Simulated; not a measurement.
B2H6OSi, SMILES BO[SiH2]B: an atomisation energy, run with an electronic-structure code, Python API.

Script `tae_b2h6osi.py`:
```python
# -*- coding: utf-8 -*-
"""Energy to split B2H6OSi into its atoms."""

from collections import Counter

import dft
from ase import Atoms


def energy(molecule, charge=0, unpaired=0):
    calc = molecule.calculation().basis(gaussian="aug-cc-pVDZ").functional("b3lyp", dispersion="d4")
    if charge:
        calc = calc.charge(charge)
    if unpaired:
        calc = calc.spin("collinear", total=unpaired)
    return calc.run().report["free_energy_ev"]

atoms = Atoms(["B", "O", "Si", "B", "H", "H", "H", "H", "H", "H"], positions=[
    (-1.5908, 1.2126, 0.5108),
    (-0.6727, 0.2675, 0.9679),
    (0.2466, -0.1308, -0.4222),
    (1.6871, -1.4341, 0.0968),
    (-2.6962, 0.9005, 0.0898),
    (-1.3915, 2.427, 0.5664),
    (-0.5463, -0.7056, -1.4577),
    (1.0046, 1.0822, -0.9267),
    (1.633, -2.4863, -0.3809),
    (2.4093, -1.1842, 0.9587),
])
system = dft.Crystal.molecule_from_ase(atoms)

# unpaired electrons of the ground-state atoms
unpaired = {"B": 1, "O": 2, "Si": 2, "H": 1}
counts = Counter(site.symbol for site in system.cartesian_sites)
atom_energy = {s: energy(dft.Crystal.molecule().atom(s, (0, 0, 0)), 0, unpaired[s]) for s in counts}
whole = energy(system, 0, 0)
for s, e in atom_energy.items():
    print(f"{s:2s} x{counts[s]}  {e:14.5f} eV")
print(f"B2H6OSi: {whole:.5f} eV")
split = sum(counts[s] * e for s, e in atom_energy.items()) - whole
print(f"atomisation energy (no zero-point term): {23.060548 * split:.1f} kcal/mol, {split / sum(counts.values()):.3f} eV an atom")
```

What does it cost to take this molecule apart into atoms?

790.0 kcal/mol from the electronic energies, without the zero-point term.

The output:

```console
$ python tae_b2h6osi.py
B  x2      -671.07584 eV
O  x1     -2042.95355 eV
Si x1     -7874.69875 eV
H  x6       -13.65079 eV
B2H6OSi: -11375.96654 eV
atomisation energy (no zero-point term): 790.0 kcal/mol, 3.426 eV an atom
```

What to keep in mind:
- Total energies depend on the basis set; only differences at equal settings carry meaning.
- The geometry is a force-field or estimated start, not a minimum of this method, and the basis set is short of its limit. All parts are taken at fixed geometry, without zero-point energy.
- b3lyp holds the VWN-RPA fit, as in Gaussian; the form of ORCA and Turbomole is b3lyp5.
- For Al to Cl the sets with a tight d function, cc-pV(X+d)Z, are usual.
- Finished in 7.3 s on 1 thread of Arm Neoverse V1, with other jobs on the host, peak memory 0.32 GiB.
